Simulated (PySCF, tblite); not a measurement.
**C6H10GeO: geometry, infrared bands and NMR shifts**

Aim: predict the infrared bands and NMR shifts of C6H10GeO (`[GeH3]/[CH]=C1\CC=CCO1`).

The runs use tblite 0.8.0 and PySCF 2.14.0, with density-fitted response routines of our own; the level of theory stands in each step. All values are computed, except where a source is named. Atoms count from 0, in the outputs and in this text.

## (1) The molecule as given

18 atoms, charge 0, multiplicity 1; geometry from: force field or distance geometry start.

Bonds of the start (Å): Ge0–C1 1.95, C1–C2 1.31, C2–C3 1.49, C3–C4 1.50, C4–C5 1.34, C5–C6 1.51, C6–O7 1.44, O7–C2 1.42, Ge0–H8 1.55, Ge0–H9 1.55, Ge0–H10 1.52, C1–H11 1.09, C3–H12 1.11, C3–H13 1.11, C4–H14 1.09, C5–H15 1.08, C6–H16 1.11, C6–H17 1.10.

## (2) Relaxing the molecule with GFN2-xTB

Job settings and geometry (Å):

```
{"job": {"kind": "relax", "xc": "GFN2-xTB", "basis": "xTB"}, "charge": 0, "multiplicity": 1}
Ge     2.881400     0.025400    -0.190600
C      1.331200     1.028800     0.432500
C      0.154400     0.579800     0.064100
C      0.054500    -0.611800    -0.816800
C     -1.235400    -1.295700    -0.459200
C     -2.360300    -0.610700    -0.216300
C     -2.214400     0.894200    -0.304000
O     -1.037900     1.230100     0.461500
H      3.998700     1.084600    -0.383600
H      2.590000    -0.594000    -1.584300
H      3.246000    -1.114000     0.754500
H      1.449200     1.897800     1.080100
H      0.901800    -1.309500    -0.647900
H      0.024700    -0.343000    -1.897900
H     -1.313400    -2.379500    -0.408100
H     -3.295200    -1.084800     0.046300
H     -2.096100     1.216100    -1.356600
H     -3.087800     1.392400     0.149800
```

Command:

```console
> OMP_NUM_THREADS=1 python probes_run.py task.json out
```

The driver reads the jobs from task.json and runs them one after another.

The program printed:

```text
step      E/eV     max force
  0    -649.34685    2.220
  1    -649.49716    1.065
  2    -649.58329    0.860
  3    -649.64584    0.703
  4    -649.68859    0.587
  5    -649.71025    0.373
  6    -649.72857    0.273
  7    -649.74188    0.324
  8    -649.75271    0.319
  9    -649.76451    0.296
 10    -649.77529    0.266
 11    -649.78619    0.249
 12    -649.79691    0.207
 13    -649.80692    0.213
 14    -649.81520    0.186
 15    -649.82149    0.178
 16    -649.82672    0.159
 17    -649.83192    0.170
 18    -649.83703    0.200
 19    -649.84179    0.201
 20    -649.84586    0.151
 21    -649.84899    0.121
 22    -649.85167    0.127
 23    -649.85463    0.145
 24    -649.85799    0.192
 25    -649.86111    0.174
 26    -649.86318    0.090
 27    -649.86424    0.080
 28    -649.86493    0.072
 29    -649.86559    0.082
 30    -649.86614    0.066
 31    -649.86652    0.067
 32    -649.86680    0.050
 33    -649.86706    0.041
 34    -649.86730    0.038
 35    -649.86754    0.041
 36    -649.86779    0.050
 37    -649.86816    0.049
 38    -649.86868    0.067
 39    -649.86925    0.060
 40    -649.86965    0.043
 41    -649.86993    0.046
 42    -649.87022    0.049
 43    -649.87063    0.056
 44    -649.87121    0.056
 45    -649.87189    0.057
 46    -649.87259    0.051
 47    -649.87334    0.068
 48    -649.87420    0.093
 49    -649.87520    0.086
 50    -649.87628    0.070
 51    -649.87733    0.078
 52    -649.87820    0.065
 53    -649.87880    0.060
 54    -649.87917    0.049
 55    -649.87944    0.038
 56    -649.87970    0.040
 57    -649.87992    0.032
 58    -649.88011    0.028
 59    -649.88025    0.029
 60    -649.88039    0.027
 61    -649.88053    0.026
 62    -649.88067    0.032
 63    -649.88081    0.027
 64    -649.88096    0.026
 65    -649.88115    0.025
 66    -649.88129    0.025
 67    -649.88152    0.027
 68    -649.88173    0.032
 69    -649.88196    0.033
 70    -649.88215    0.034
 71    -649.88233    0.034
 72    -649.88252    0.031
 73    -649.88273    0.034
 74    -649.88301    0.042
 75    -649.88338    0.050
 76    -649.88378    0.046
 77    -649.88412    0.040
 78    -649.88442    0.041
 79    -649.88474    0.037
 80    -649.88511    0.036
 81    -649.88544    0.035
 82    -649.88567    0.030
 83    -649.88582    0.028
 84    -649.88593    0.032
 85    -649.88606    0.032
 86    -649.88619    0.024
 87    -649.88625    0.017
 88    -649.88629    0.017
 89    -649.88634    0.018
 90    -649.88639    0.023
 91    -649.88643    0.016
 92    -649.88645    0.012
 93    -649.88648    0.012
 94    -649.88651    0.021
 95    -649.88654    0.024
 96    -649.88658    0.016
 97    -649.88660    0.010
```

Relaxation path: (not every step is listed)

```tsv
step	energy from step 0 (eV)	largest force (eV/Å)
0	0.0000	2.2200
1	-0.1503	1.0647
2	-0.2364	0.8596
3	-0.2990	0.7029
4	-0.3417	0.5867
5	-0.3634	0.3731
6	-0.3817	0.2735
7	-0.3950	0.3237
8	-0.4059	0.3190
16	-0.4799	0.1593
24	-0.5111	0.1921
32	-0.5199	0.0504
40	-0.5228	0.0426
48	-0.5273	0.0931
56	-0.5328	0.0404
64	-0.5341	0.0256
72	-0.5357	0.0315
80	-0.5383	0.0364
88	-0.5394	0.0171
92	-0.5396	0.0121
93	-0.5396	0.0121
94	-0.5397	0.0208
95	-0.5397	0.0238
96	-0.5397	0.0164
97	-0.5398	0.0102
```

Close pairs (by a distance rule), those that changed most:

```tsv
bond	before (Å)	after (Å)	change (Å)
Ge0–H8	1.552	1.491	-0.060
C2–O7	1.415	1.358	-0.057
Ge0–H9	1.553	1.500	-0.053
Ge0–H10	1.525	1.499	-0.025
Ge0–C1	1.949	1.926	-0.023
C6–O7	1.443	1.420	-0.023
C1–C2	1.312	1.335	+0.023
C2–C3	1.485	1.507	+0.022
```

The final coordinates are the input of the step that follows.

## (3) Infrared spectrum with GFN2-xTB

Job settings and geometry (Å):

```
{"job": {"kind": "ir", "xc": "GFN2-xTB", "basis": "xTB"}, "charge": 0, "multiplicity": 1}
Ge     3.000237     0.089107    -0.120084
C      1.343442     1.010168     0.218627
C      0.135011     0.594596    -0.168515
C     -0.102054    -0.681442    -0.934886
C     -1.313534    -1.369260    -0.387514
C     -2.356622    -0.618223    -0.071246
C     -2.223018     0.859436    -0.274001
O     -0.955079     1.340435     0.147572
H      4.140024     0.891387     0.410521
H      3.253963    -0.145993    -1.579256
H      3.055571    -1.260458     0.531047
H      1.387256     1.943097     0.762835
H      0.786329    -1.310928    -0.883994
H     -0.278496    -0.420638    -1.986379
H     -1.292581    -2.438143    -0.250478
H     -3.273489    -1.003741     0.341741
H     -2.360751     1.104220    -1.340469
H     -2.954969     1.422698     0.308062
```

The program printed:

```text
mode    cm-1     km/mol
  1      66.4      0.36
  2     105.5      0.19
  3     120.9      0.28
  4     147.9      0.02
  5     192.1      3.48
  6     291.2      6.76
  7     392.3      3.36
  8     426.4      8.06
  9     470.0     34.34
 10     520.0     64.07
 11     534.3     53.17
 12     554.8     64.67
 13     688.0     42.81
 14     729.7     12.76
 15     775.4     62.79
 16     792.8    363.00
 17     801.2    148.14
 18     850.6     19.14
 19     863.1    118.80
 20     878.5     96.30
 21     886.1      1.13
 22     946.4      1.10
 23     975.8     23.25
 24    1016.4      9.44
 25    1023.7     15.90
 26    1080.0     32.36
 27    1124.3     33.51
 28    1148.7     50.81
 29    1174.3     17.63
 30    1206.7      6.34
 31    1254.3     32.06
 32    1272.1      5.44
 33    1316.0     60.30
 34    1328.5     19.35
 35    1432.7      3.34
 36    1455.9      1.74
 37    1653.3    313.68
 38    1700.8      6.24
 39    1966.6    209.10
 40    2026.6    503.10
 41    2084.1    434.64
 42    2834.0     52.20
 43    2898.7     18.25
 44    2987.1     18.71
 45    2993.8     27.57
 46    3054.2     26.23
 47    3095.5     16.18
 48    3113.3     54.40
```

The strongest bands and the atoms that carry them (share of the mass-weighted mode):

```tsv
cm⁻¹	km/mol	atoms
793	363.0	H8 20 %, H11 20 %, H10 19 %, H9 17 %
801	148.1	H8 14 %, H11 14 %, H9 14 %, H10 12 %
863	118.8	H8 51 %, H10 25 %, H9 21 %
878	96.3	H9 44 %, H10 40 %, H8 12 %
1653	313.7	C2 58 %, C1 39 %
1967	209.1	H9 44 %, H10 43 %, H8 12 %
2027	503.1	H10 49 %, H9 49 %
2084	434.6	H8 86 %
```

## (4) Shielding tensors: PBE0/pcSseg-1

Settings changed since step 3:

```diff
@@ -1,2 +1,2 @@
-{"job": {"kind": "ir", "xc": "GFN2-xTB", "basis": "xTB"}, "charge": 0, "multiplicity": 1}
+{"job": {"kind": "nmr", "xc": "PBE0", "basis": "pcSseg-1"}, "charge": 0, "multiplicity": 1}
 Ge     3.000237     0.089107    -0.120084
```

Level: GIAO PBE0/pcSseg-1 NMR shielding, non-relativistic, gas phase.

The program printed:

```text
coarse grid: 68400 points
cycle   1  E = -2385.8318773343  dE =  5.566e-01  |g| = 1.006e+00  |ddm| = 4.034e+00
cycle   2  E = -2385.7726013226  dE =  5.928e-02  |g| = 1.109e+00  |ddm| = 1.361e+00
cycle   3  E = -2385.9329952867  dE = -1.604e-01  |g| = 1.668e-01  |ddm| = 9.014e-01
cycle   4  E = -2385.9375321801  dE = -4.537e-03  |g| = 6.528e-02  |ddm| = 1.568e-01
cycle   5  E = -2385.9381762417  dE = -6.441e-04  |g| = 1.073e-02  |ddm| = 5.372e-02
cycle   6  E = -2385.9381952476  dE = -1.901e-05  |g| = 5.593e-03  |ddm| = 1.320e-02
cycle   7  E = -2385.9382028791  dE = -7.631e-06  |g| = 9.955e-04  |ddm| = 5.626e-03
final grid: 145216 points
cycle   8  E = -2385.9381868888  dE =  3.003e-07  |g| = 1.591e-03  |ddm| = 3.243e-03
cycle   9  E = -2385.9381855158  dE =  1.373e-06  |g| = 2.882e-03  |ddm| = 4.009e-03
cycle  10  E = -2385.9381874882  dE = -1.972e-06  |g| = 1.958e-04  |ddm| = 2.580e-03
cycle  11  E = -2385.9381874964  dE = -8.169e-09  |g| = 2.659e-05  |ddm| = 1.679e-04
cycle  12  E = -2385.9381874965  dE = -1.201e-10  |g| = 7.775e-06  |ddm| = 2.737e-05
converged SCF energy = -2385.9381874965

GIAO shielding tensors (ppm)
atom      isotropic    diamagn.    paramagn.     s11        s22        s33       span
  0 Ge    1590.113    2754.548   -1164.435   1525.110   1547.524   1697.703    172.593
  1 C      102.764     258.859    -156.095     18.967    128.083    161.243    142.275
  2 C       18.511     257.909    -239.398    -97.641     51.180    101.994    199.635
  3 C      152.251     250.313     -98.062    138.943    149.236    168.573     29.630
  4 C       50.225     255.396    -205.172    -71.142     56.898    164.918    236.060
  5 C       50.804     257.517    -206.713    -67.552     60.349    159.617    227.169
  6 C      119.453     242.761    -123.308     99.508    100.868    157.982     58.473
  7 O      188.953     398.906    -209.953     65.314    223.549    277.997    212.683
  8 H       28.132      28.402      -0.270     21.373     22.701     40.321     18.949
  9 H       27.832      28.673      -0.841     21.119     23.366     39.012     17.892
 10 H       27.835      29.085      -1.250     20.888     23.405     39.213     18.325
 11 H       27.161      32.810      -5.649     22.350     28.808     30.326      7.976
 12 H       28.653      32.924      -4.271     22.847     29.497     33.614     10.768
 13 H       28.911      30.029      -1.118     24.774     27.045     34.915     10.140
 14 H       25.210      30.894      -5.684     23.015     25.398     27.217      4.203
 15 H       25.317      30.314      -4.997     23.780     24.871     27.300      3.520
 16 H       27.076      28.279      -1.203     23.185     25.129     32.914      9.729
 17 H       27.076      28.144      -1.068     22.431     26.181     32.616     10.186
```

Run time: 73 s. Hardware: 1 thread of Intel Xeon at 2.70GHz, shared host; peak memory 0.9 GiB.

Shifts follow as δ = σ(reference) − σ, with reference shieldings (ppm) from runs at the same level and on the same kind of geometry: ¹H TMS 31.72, ¹³C TMS 186.9, ¹⁷O H2O 336.1, ⁷³Ge GeMe4 1331. The references are single molecules in the gas phase, so shifts against H2O, NH3, PH3, H3PO4 or CFCl3 are not on the usual liquid scales and can be off by tens of ppm. Atoms listed in one row are averaged.

```tsv
atoms	environment	σ (ppm)	δ (ppm)
C2	alkene carbon bearing oxygen	18.5	168.4
C4	alkene CH	50.2	136.7
C5	alkene CH	50.8	136.1
C1	β carbon of an enol-ether or enamine type C=C	102.8	84.2
C6	allylic sp3 CH2 bonded to O	119.5	67.5
C3	allylic sp3 CH2	152.3	34.7
H14	hydrogen on an alkene CH	25.21	6.51
H15	hydrogen on an alkene CH	25.32	6.40
H16, H17	hydrogen on an allylic sp3 CH2 bonded to O	27.08	4.64
H11	hydrogen on a β carbon of an enol-ether or enamine type C=C	27.16	4.56
H8, H9, H10	hydrogen on a germanium bonded to C	27.93	3.78
H12, H13	hydrogen on an allylic sp3 CH2	28.78	2.93
Ge0	germanium bonded to C, 3 H	1590	-259
O7	ether oxygen	189.0	147.1
```

Charges from the same density, by scheme (e):

```tsv
atoms	Mulliken	IAO	Hirshfeld	ESP fit
Ge0	0.30	0.48	0.28	0.36
C1	-0.49	-0.50	-0.20	-0.63
C2	0.18	0.23	0.08	0.42
C3	-0.18	-0.29	-0.07	-0.02
C4	-0.13	-0.14	-0.04	-0.25
C5	-0.21	-0.18	-0.06	-0.19
C6	0.14	-0.07	0.01	0.14
O7	-0.47	-0.33	-0.11	-0.39
```

Mayer bond orders: Ge0–C1 0.91, C1–C2 1.79, C2–C3 1.00, C3–C4 1.03, C4–C5 1.90, C5–C6 1.04, C6–O7 0.89, O7–C2 1.04.

Ring of atoms C2, C3, C4, C5, C6, O7: NICS(0) -1.7, NICS(1) -3.0, NICS(1)zz -2.0 ppm (means of both faces; NICS(1) differs between them: -4.5 and -1.6).

## (5) Summary of results

```
                                                              quantity                                      value
                             strongest single infrared mode (GFN2-xTB)                      2027 cm⁻¹, 503 km/mol
                                          zero-point energy (GFN2-xTB)                              84.7 kcal/mol
                                ¹³C shifts against TMS (PBE0/pcSseg-1)  168.4, 136.7, 136.1, 84.2, 67.5, 34.7 ppm
¹H shifts against TMS (PBE0/pcSseg-1, means over atoms taken as alike)     6.51, 6.40, 4.64, 4.56, 3.78, 2.93 ppm
                             ⁷³Ge shifts against GeMe4 (PBE0/pcSseg-1)                                   -259 ppm
                                ¹⁷O shifts against H2O (PBE0/pcSseg-1)                                  147.1 ppm
```

In words: Over 97 steps the energy fell by 0.540 eV; of the close pairs, Ge0–H8 changed most, 1.552 to 1.491 Å. All 48 modes are real, so the xTB geometry is a minimum. The strongest single mode, at 2027 cm⁻¹, moves mainly H10 and H9. GFN2-xTB is a fitted tight-binding method: band positions and strengths are rough. Its intensities can rank the bands wrongly. Spin-orbit coupling is left out, which matters for shieldings and couplings at and beside the heavy atoms.
